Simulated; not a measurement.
# Ba3Y: structure types compared, part 2 of 2

Which of 2 starting structures gives the lowest energy for Ba3Y? Each is relaxed alike.

DFT PBE, scalar-relativistic, plane waves, PAW. Earlier steps stand in the parts before.

## Step 4: Relaxing again on a mesh for the new cell (candidate A)

Contents of input.yaml:

```yaml
crystal:
  lattice:
    - [0.0, 4.6858427827, 4.6858427827]
    - [4.6858427827, 0.0, 4.6858427827]
    - [4.6858427827, 4.6858427827, 0.0]
  atoms:
    - { symbol: Ba, position: [0.5, 0.5, 0.5] }
    - { symbol: Ba, position: [0.25, 0.25, 0.25] }
    - { symbol: Ba, position: [0.75, 0.75, 0.75] }
    - { symbol: "Y", position: [0.0, 0.0, 0.0] }
basis:
  ecutwfc: 420
kpoints:
  mp_grid: { grid: [10, 10, 10] }
hamiltonian:
  xc: pbe
scf:
  occupations: { method: gaussian, width: 0.1 }
output:
  forces: true
  stress: true
  eigenvalues: true
relax:
  adjacent_minimum: "off"
  f_tol: 0.01
  max_steps: 80
  cell: { stress_tol: 0.05 }
```

The run is started by

```sh
dft run input.yaml --threads 1 --pin off --max-ram 2560MiB --backend cpu --events-out ev --progress --plain --runs-dir out
```

The program printed (excerpt; [...] marks lines left out):

```text
Warning: RAYON_NUM_THREADS=1 ignored (pool sized by the plan → 1); use --threads N
[...]
Pseudopotentials: kind: paw
Pseudopotential: Ba, paw, valence charge 10, recommended cutoff 420 eV (normal), Ba.paw
Pseudopotential: Y, paw, valence charge 11, recommended cutoff 420 eV (normal), Y.paw
Functional definition: PBE
[...]
Crystal: 4 atoms, lattice volume = 205.775 Å³
Basis set: ecut = 420 eV, 4015 PW (Γ), exchange–correlation on 90×90×90 points (8 copies of the dense FFT grid, shifted against one another)
Bands: 25, of which v1, the nominal top of the filled ones, is band 21 counted from 1 (20 counted from 0)
Symmetry: 48 space group operations
Space group: Fm-3m (ITA 225), of the structure as read, at distance tolerance 5.9e-5 Å
k-points: 47 of 1000
[...]
SCF iter   1: F=—  HF=-21696.482735 eV  |F-HF|=—  |Δ(HF+E_count)|=         —  Δρ=3.16e-3  dr2=7.75e-2  ethr=1.77e-3  ⟨swp⟩=7.0  Hψ=5745  notcnv=0
[...]
  atom   2  Ba    -0.00000000     0.00000000    -0.00000000
  atom   3  Ba     0.00000000    -0.00000000    -0.00000000
  atom   4  Y      0.00000000    -0.00000000     0.00000000
[...]
--- Stress (GPa, compression-positive) ---
       -0.002489      -0.000000      -0.000000
       -0.000000      -0.002489       0.000000
       -0.000000       0.000000      -0.002489
  P = ⅓ Tr σ = -0.0025 GPa (-0.025 kbar)
--- Band table (eV; the first three rows and the last of 47) ---
[... band rows left out ...]
[...]
--- Relaxed structure (1 steps of the walk, 1 accepted, 1 SCFs on fresh bases) ---
  F+E_penalty+E_count = -21696.47215142 eV   max|allowed force component| = 3.469e-18 eV/Å   (the final SCF, on the basis selected at the relaxed cell)
  cell:  # Å, volume = 205.7752 Å³
    - [0.0, 4.6858427827, 4.6858427827]
    - [4.6858427827, 0.0, 4.6858427827]
    - [4.6858427827, 4.6858427827, 0.0]
  atoms:
    - { symbol: Ba, position: [0.5, 0.5, 0.5] }
    - { symbol: Ba, position: [0.25, 0.25, 0.25] }
    - { symbol: Ba, position: [0.75, 0.75, 0.75] }
    - { symbol: Y, position: [0.0, 0.0, 0.0] }
```

It took 38 s on 1 thread of Intel Xeon Platinum 8259CL at 2.50GHz (Skylake/Cascade Lake), shared host; peak memory 0.62 GiB.

Step by step:

```csv
step,E - E(step 1) (eV/cell),largest force component (eV/Å),pressure (GPa),volume (Å³)
1,0.0000,0.0000,0.00,205.78
2,0.0000,0.0000,0.00,205.78
```

Step 1 is the start. Step 2 repeats the geometry before it on a plane-wave basis chosen anew for that cell, so its energy need not be comparable with the rows above.

Lengths and angles in the start's conventional setting:

|  | before | after | change |
| --- | --- | --- | --- |
| a (Å) | 9.372 | 9.372 | 0.0 % |
| b (Å) | 9.372 | 9.372 | 0.0 % |
| c (Å) | 9.372 | 9.372 | 0.0 % |
| volume (Å³/atom) | 51.44 | 51.44 | 0.0 % |
| shortest distance (Å) | 4.058 | 4.058 | 0.0 % |
| space group (0.01 Å) | Fm-3m | Fm-3m | same |

The run keeps the 48 symmetry operations of the start, so it could not have lowered the symmetry.

## Step 5: Candidate B: Cu3Au (L1_2) type (Pm-3m, No. 221)

The structure is cubic, space group Pm-3m (No. 221). The conventional cell has a = 5.904 Å, b = 5.904 Å, c = 5.904 Å, α = 90.00°, β = 90.00°, γ = 90.00°. Ba (site symmetry 4/mmm) has 8 Ba at 4.17 Å and 4 Y at 4.17 Å as nearest neighbours. Y (site symmetry m-3m) has 12 Ba at 4.17 Å as nearest neighbours.

```cif
data_structure
_symmetry_space_group_name_H-M 'Pm-3m'
_symmetry_Int_Tables_number 221
_cell_length_a 5.9043
_cell_length_b 5.9043
_cell_length_c 5.9043
_cell_angle_alpha 90.000
_cell_angle_beta 90.000
_cell_angle_gamma 90.000
_cell_volume 205.82
loop_
_atom_site_label
_atom_site_type_symbol
_atom_site_symmetry_multiplicity
_atom_site_Wyckoff_symbol
_atom_site_fract_x
_atom_site_fract_y
_atom_site_fract_z
_atom_site_occupancy
Ba1 Ba 3 c 0.00000 0.50000 0.50000 1
Y1 Y 1 a 0.00000 0.00000 0.00000 1
```

## Step 6: A first look at the start (candidate B)

Contents of input.yaml:

```yaml
crystal:
  lattice:
    - [5.9042565497, 0.0, 0.0]
    - [0.0, 5.9042565497, 0.0]
    - [0.0, 0.0, 5.9042565497]
  atoms:
    - { symbol: Ba, position: [0.0, 0.5, 0.5] }
    - { symbol: Ba, position: [0.5, 0.0, 0.5] }
    - { symbol: Ba, position: [0.5, 0.5, 0.0] }
    - { symbol: "Y", position: [0.0, 0.0, 0.0] }
basis:
  ecutwfc: 420
kpoints:
  mp_grid: { grid: [4, 4, 4] }
hamiltonian:
  xc: pbe
scf:
  occupations: { method: gaussian, width: 0.1 }
  lower_state_search: "off"
output:
  forces: true
  stress: true
  eigenvalues: true
```

The run is started by

```sh
dft run input.yaml --threads 1 --pin off --max-ram 2560MiB --backend cpu --events-out ev --progress --plain --runs-dir out
```

The program printed (excerpt; [...] marks lines left out):

```text
Warning: RAYON_NUM_THREADS=1 ignored (pool sized by the plan → 1); use --threads N
[...]
[... 4 set-up lines as earlier in the session ...]
[...]
Crystal: 4 atoms, lattice volume = 205.824 Å³
Basis set: ecut = 420 eV, 3959 PW (Γ), exchange–correlation on 80×80×80 points (8 copies of the dense FFT grid, shifted against one another)
Bands: 25, of which v1, the nominal top of the filled ones, is band 21 counted from 1 (20 counted from 0)
[... 1 set-up line as earlier in the session ...]
Space group: Pm-3m (ITA 221), of the structure as read, at distance tolerance 5.9e-5 Å
k-points: 10 of 64
[...]
SCF iter   1: F=—  HF=-21696.350044 eV  |F-HF|=—  |Δ(HF+E_count)|=         —  Δρ=1.71e-3  dr2=1.65e-2  ethr=1.77e-3  ⟨swp⟩=6.8  Hψ=1233  notcnv=0
[...]
SCF iter   6: F=-21696.352372 eV  HF=-21696.352372 eV  |F-HF|=6.00e-9  |Δ(HF+E_count)|=   1.10e-7  Δρ=4.55e-6  dr2=6.67e-8  ethr=2.44e-10  ⟨swp⟩=6.2  Hψ=1446  notcnv=0
[...]
SCF converged after 6 iterations
Free energy (F): -21696.352372 eV
[...]
E sigma→0 (E₀):  -21696.326657 eV
Entropy (-TS):   -0.051430 eV (-12.858 meV/atom)
Fermi energy:    6.970008 eV
[...]
--- Forces (eV/Å), atoms counted from 1 ---
  atom   1  Ba     0.00000000     0.00000000     0.00000000
  atom   2  Ba     0.00000000    -0.00000000     0.00000000
  atom   3  Ba     0.00000000    -0.00000000    -0.00000000
  atom   4  Y     -0.00000000    -0.00000000     0.00000000
[...]
--- Stress (GPa, compression-positive) ---
        0.144968       0.000000       0.000000
       -0.000000       0.144968       0.000000
        0.000000       0.000000       0.144968
  P = ⅓ Tr σ = 0.1450 GPa (1.450 kbar)
--- Band table (eV; the first three rows and the last of 10) ---
[... band rows left out ...]
[...]
```

It took 5.4 s on 1 thread of Intel Xeon Platinum 8259CL at 2.50GHz (Skylake/Cascade Lake), shared host; peak memory 0.46 GiB.

The probe gives pressure 0.1 GPa, largest force 0.00 eV/Å, gap on this mesh none (metal). The gap decides the next run's mesh: 8×8×8 points.

## Step 7: Full relaxation (candidate B)

input.yaml: that of step 6 with these lines changed.

```diff
@@ -13,3 +13,3 @@
 kpoints:
-  mp_grid: { grid: [4, 4, 4] }
+  mp_grid: { grid: [8, 8, 8] }
 hamiltonian:
@@ -18,3 +18,2 @@
   occupations: { method: gaussian, width: 0.1 }
-  lower_state_search: "off"
 output:
@@ -23 +22,6 @@
   eigenvalues: true
+relax:
+  adjacent_minimum: "off"
+  f_tol: 0.01
+  max_steps: 80
+  cell: { stress_tol: 0.05 }
```

The run is started by

```sh
dft run input.yaml --threads 1 --pin off --max-ram 2560MiB --backend cpu --events-out ev --progress --plain --runs-dir out
```

The program printed (excerpt; [...] marks lines left out):

```text
Warning: RAYON_NUM_THREADS=1 ignored (pool sized by the plan → 1); use --threads N
[...]
[... 4 set-up lines as earlier in the session ...]
[...]
Crystal: 4 atoms, lattice volume = 205.824 Å³
Basis set: ecut = 420 eV, 3959 PW (Γ), exchange–correlation on 80×80×80 points (8 copies of the dense FFT grid, shifted against one another)
Bands: 25, of which v1, the nominal top of the filled ones, is band 21 counted from 1 (20 counted from 0)
[... 2 set-up lines as earlier in the session ...]
k-points: 35 of 512
[...]
SCF iter   1: F=—  HF=-21696.374203 eV  |F-HF|=—  |Δ(HF+E_count)|=         —  Δρ=1.67e-3  dr2=1.91e-2  ethr=1.77e-3  ⟨swp⟩=6.9  Hψ=4360  notcnv=0
[...]
  atom   1  Ba     0.00000000     0.00000000     0.00000000
  atom   2  Ba    -0.00000000    -0.00000000     0.00000000
  atom   3  Ba     0.00000000    -0.00000000    -0.00000000
  atom   4  Y     -0.00000000    -0.00000000     0.00000000
[...]
--- Stress (GPa, compression-positive) ---
        0.034932       0.000000       0.000000
       -0.000000       0.034932       0.000000
        0.000000       0.000000       0.034932
  P = ⅓ Tr σ = 0.0349 GPa (0.349 kbar)
--- Band table (eV; the first three rows and the last of 35) ---
[... band rows left out ...]
[...]
--- Relaxed structure (1 steps of the walk, 1 accepted, 1 SCFs on fresh bases) ---
  F+E_penalty+E_count = -21696.37524430 eV   max|allowed force component| = 1.440e-29 eV/Å   (the final SCF, on the basis selected at the relaxed cell)
  cell:  # Å, volume = 205.8238 Å³
    - [5.9042565497, 0.0, 0.0]
    - [0.0, 5.9042565497, 0.0]
    - [0.0, 0.0, 5.9042565497]
  atoms:
    - { symbol: Ba, position: [0.0, 0.5, 0.5] }
    - { symbol: Ba, position: [0.5, 0.0, 0.5] }
    - { symbol: Ba, position: [0.5, 0.5, 0.0] }
    - { symbol: Y, position: [0.0, 0.0, 0.0] }
```

It took 33 s on 1 thread of Intel Xeon Platinum 8259CL at 2.50GHz (Skylake/Cascade Lake), shared host; peak memory 0.56 GiB.

The steps of the relaxation:

```csv
step,energy from step 1 (eV/cell),largest force component (eV/Å),pressure (GPa),volume (Å³)
1,0.0000,0.0000,0.03,205.82
2,0.0000,0.0000,0.03,205.82
```

Step 1 is the start. Step 2 repeats the geometry before it on a plane-wave basis chosen anew for that cell, so its energy need not be comparable with the rows above.

|  | before | after | change |
| --- | --- | --- | --- |
| a (Å) | 5.904 | 5.904 | 0.0 % |
| b (Å) | 5.904 | 5.904 | 0.0 % |
| c (Å) | 5.904 | 5.904 | 0.0 % |
| volume (Å³/atom) | 51.46 | 51.46 | 0.0 % |
| shortest distance (Å) | 4.175 | 4.175 | 0.0 % |
| space group (0.01 Å) | Pm-3m | Pm-3m | same |

Forces and stress were held to the start's 48 operations: a distortion of lower symmetry was not tested.

## Step 8: Stability test: the unmoved cell on a coarse mesh (candidate B)

Contents of input.yaml:

```yaml
crystal:
  lattice:
    - [0.0, 5.9042565497, 0.0]
    - [0.0, 0.0, 5.9042565497]
    - [11.8085130994, 0.0, 0.0]
  atoms:
    - { symbol: Ba, position: [0.5, 0.5, 0.0] }
    - { symbol: Ba, position: [0.5, 0.5, 0.5] }
    - { symbol: Ba, position: [0.0, 0.5, 0.25] }
    - { symbol: Ba, position: [0.0, 0.5, 0.75] }
    - { symbol: Ba, position: [0.5, 0.0, 0.25] }
    - { symbol: Ba, position: [0.5, 0.0, 0.75] }
    - { symbol: "Y", position: [0.0, 0.0, 0.0] }
    - { symbol: "Y", position: [0.0, 0.0, 0.5] }
basis:
  ecutwfc: 420
kpoints:
  mp_grid: { grid: [4, 4, 2] }
hamiltonian:
  xc: pbe
scf:
  occupations: { method: gaussian, width: 0.1 }
output:
  forces: true
  stress: true
  eigenvalues: true
```

The run is started by

```sh
dft run input.yaml --threads 1 --pin off --max-ram 2560MiB --backend cpu --events-out ev --progress --plain --runs-dir out
```

The program printed (excerpt; [...] marks lines left out):

```text
Warning: RAYON_NUM_THREADS=1 ignored (pool sized by the plan → 1); use --threads N
[...]
[... 4 set-up lines as earlier in the session ...]
[...]
Crystal: 8 atoms, lattice volume = 411.648 Å³
Basis set: ecut = 420 eV, 8027 PW (Γ), exchange–correlation on 80×80×160 points (8 copies of the dense FFT grid, shifted against one another)
Bands: 50, of which v1, the nominal top of the filled ones, is band 41 counted from 1 (40 counted from 0)
Symmetry: 32 space group operations
Space group: Pm-3m (ITA 221), of the structure as read, at distance tolerance 7.4e-5 Å
k-points: 12 of 32
[...]
SCF iter   1: F=—  HF=-43392.693853 eV  |F-HF|=—  |Δ(HF+E_count)|=         —  Δρ=1.83e-3  dr2=4.13e-2  ethr=1.77e-3  ⟨swp⟩=9.6  Hψ=2625  notcnv=0
[...]
SCF converged after 6 iterations
Free energy (F): -43392.704744 eV
[...]
E sigma→0 (E₀):  -43392.653313 eV
Entropy (-TS):   -0.102861 eV (-12.858 meV/atom)
Fermi energy:    6.970022 eV
[...]
--- Forces (eV/Å), atoms counted from 1 ---
  atom   1  Ba     0.00000000    -0.00000000     0.00000000
  atom   2  Ba     0.00000000    -0.00000000     0.00000000
  atom   3  Ba     0.00000000     0.00000000     0.00000000
  atom   4  Ba     0.00000000     0.00000000     0.00000000
  atom   5  Ba     0.00000000     0.00000000     0.00000000
  atom   6  Ba     0.00000000     0.00000000     0.00000000
  atom   7  Y     -0.00000000     0.00000000    -0.00000000
  atom   8  Y     -0.00000000    -0.00000000    -0.00000000
[...]
--- Stress (GPa, compression-positive) ---
        0.144947      -0.000000       0.000000
       -0.000000       0.144957       0.000000
        0.000000      -0.000000       0.144957
  P = ⅓ Tr σ = 0.1450 GPa (1.450 kbar)
--- Band table (eV; the first three rows and the last of 12) ---
[...]
```

Run time: 17 s. Hardware: 1 thread of Intel Xeon Platinum 8259CL at 2.50GHz (Skylake/Cascade Lake), shared host; peak memory 0.69 GiB.

The cell is 2 times the relaxed one, so that distortions of longer period can show.

## Step 9: Rattled and relaxed without symmetry (candidate B)

Atoms are moved at random (σ = 0.05 Å a coordinate) and the cell is strained at random by about 1.5 %.

Contents of input.yaml:

```yaml
crystal:
  lattice:
    - [-0.0361901315, 6.0005356576, 0.0367811366]
    - [0.0040716192, 0.0367811366, 5.8366553223]
    - [12.1182073653, -0.0723802629, 0.0081432383]
  atoms:
    - { symbol: Ba, position: [0.4925565137, 0.5028137204, 0.0019816368] }
    - { symbol: Ba, position: [0.5014962727, 0.4981234157, 0.4921019506] }
    - { symbol: Ba, position: [0.0099759598, 0.4968828769, 0.2489249548] }
    - { symbol: Ba, position: [-0.0060448329, 0.4964924196, 0.7542604178] }
    - { symbol: Ba, position: [0.4965155386, 0.0062083137, 0.250040306] }
    - { symbol: Ba, position: [0.4954231068, 0.0019851465, 0.7486977269] }
    - { symbol: "Y", position: [0.0003062304, 0.0110954595, 0.0020935573] }
    - { symbol: "Y", position: [0.0097712108, -0.0136013524, 0.5018994498] }
basis:
  ecutwfc: 420
kpoints:
  mp_grid: { grid: [4, 4, 2] }
hamiltonian:
  xc: pbe
scf:
  occupations: { method: gaussian, width: 0.1 }
output:
  forces: true
  stress: true
  eigenvalues: true
relax:
  adjacent_minimum: "off"
  f_tol: 0.015
  max_steps: 120
  cell: { stress_tol: 0.15 }
```

The run is started by

```sh
dft run input.yaml --threads 1 --pin off --max-ram 2560MiB --backend cpu --events-out ev --progress --plain --runs-dir out
```

The program printed (excerpt; [...] marks lines left out):

```text
Warning: RAYON_NUM_THREADS=1 ignored (pool sized by the plan → 1); use --threads N
[...]
[... 4 set-up lines as earlier in the session ...]
[...]
Crystal: 8 atoms, lattice volume = 424.385 Å³
Basis set: ecut = 420 eV, 8257 PW (Γ), exchange–correlation on 90×80×180 points (8 copies of the dense FFT grid, shifted against one another)
Bands: 50, of which v1, the nominal top of the filled ones, is band 41 counted from 1 (40 counted from 0)
Symmetry: 1 space group operations
Space group: P1 (ITA 1), of the structure as read, at distance tolerance 7.5e-5 Å
k-points: 20 of 32 (time reversal used)
[...]
  cell:  # Å, volume = 416.3408 Å³
    - [-0.008179886806778582, 5.973532271969255, 0.0069489806233607905]
    - [0.0010956889018153408, 0.007861730727978682, 5.793835729298415]
    - [12.029653163525861, -0.016023993557609348, 0.0019700581015778557]
  atoms:
    - { symbol: Ba, position: [0.5001379735984638, 0.5000701268457872, -0.00013798045823097677] }
    - { symbol: Ba, position: [0.49988880389395096, 0.5000456257519326, 0.5002991675941869] }
    - { symbol: Ba, position: [-0.00010241547418538075, 0.4999969615102032, 0.24996642571675357] }
    - { symbol: Ba, position: [0.0003953595479870229, 0.49986329992861694, 0.7500996024885525] }
    - { symbol: Ba, position: [0.5002497397719721, 0.00013432111050672212, 0.2500599672479319] }
    - { symbol: Ba, position: [0.4999861117811359, -0.0003349929769053038, 0.7498638286367945] }
    - { symbol: Y, position: [-0.00019320298520601777, -0.0002423617741331058, -6.836095648314151e-5] }
    - { symbol: Y, position: [-0.0003623702341180664, 0.00046701950399214386, 0.49991734973049506] }
```

Wall time 3.3 min (1 thread of Intel Xeon Platinum 8259CL at 2.50GHz (Skylake/Cascade Lake), shared host); peak memory 0.76 GiB.

The steps of the relaxation:

| step | E - E(step 1) (eV/cell) | largest force component (eV/Å) | pressure (GPa) | volume (Å³) |
| --- | --- | --- | --- | --- |
| 1 | 0.0000 | 0.1829 | -0.23 | 424.38 |
| 2 | -0.0322 | 0.0763 | -0.14 | 421.06 |
| 3 | -0.0427 | 0.0068 | -0.01 | 416.34 |
| 4 | -0.0426 | 0.0067 | -0.01 | 416.34 |

Step 1 is the start. Step 4 repeats the geometry before it on a plane-wave basis chosen anew for that cell, so its energy need not be comparable with the rows above.

|  | before | after | change |
| --- | --- | --- | --- |
| a (Å) | 6.001 | 5.974 | -0.5 % |
| b (Å) | 5.837 | 5.794 | -0.7 % |
| c (Å) | 12.118 | 12.030 | -0.7 % |
| α (°) | 89.92 | 89.98 | +0.1 % |
| β (°) | 90.69 | 90.15 | -0.6 % |
| γ (°) | 89.29 | 89.86 | +0.6 % |
| volume (Å³/atom) | 53.05 | 52.04 | -1.9 % |
| shortest distance (Å) | 4.064 | 4.153 | +2.2 % |
| space group (0.01 Å) | P1 | P-1 | changed |

Against the unmoved cell on the same mesh the energy changed by -0.6 meV/atom and the volume by +1.1 %; the space group found is P4/mmm at a tolerance of 0.1 Å. 

## Step 10: Results

The summary covers parts 1 to 2.

Formation energies count from the elements, computed with the same settings in runs not shown here.

| candidate | start | space group at the end | atoms | volume (Å³/atom) | energy above the lowest (meV/atom) | gap on the mesh (eV) | formation energy (eV/atom) |
| --- | --- | --- | --- | --- | --- | --- | --- |
| A | BiF3 (D0_3) type (Fm-3m, No. 225) | Fm-3m | 4 | 51.44 | 0.0 | 0.00 | +0.206 |
| B | Cu3Au (L1_2) type (Pm-3m, No. 221) | Pm-3m | 4 | 51.46 | 26.5 | 0.00 | +0.233 |

In words: The lowest is A, in Fm-3m; B follows 26 meV/atom higher. Other structures, not tried here, may lie lower. The lowest formation energy here, +0.21 eV/atom, is positive, so the elements lie lower than the structures tried; another structure of the compound can lie lower.
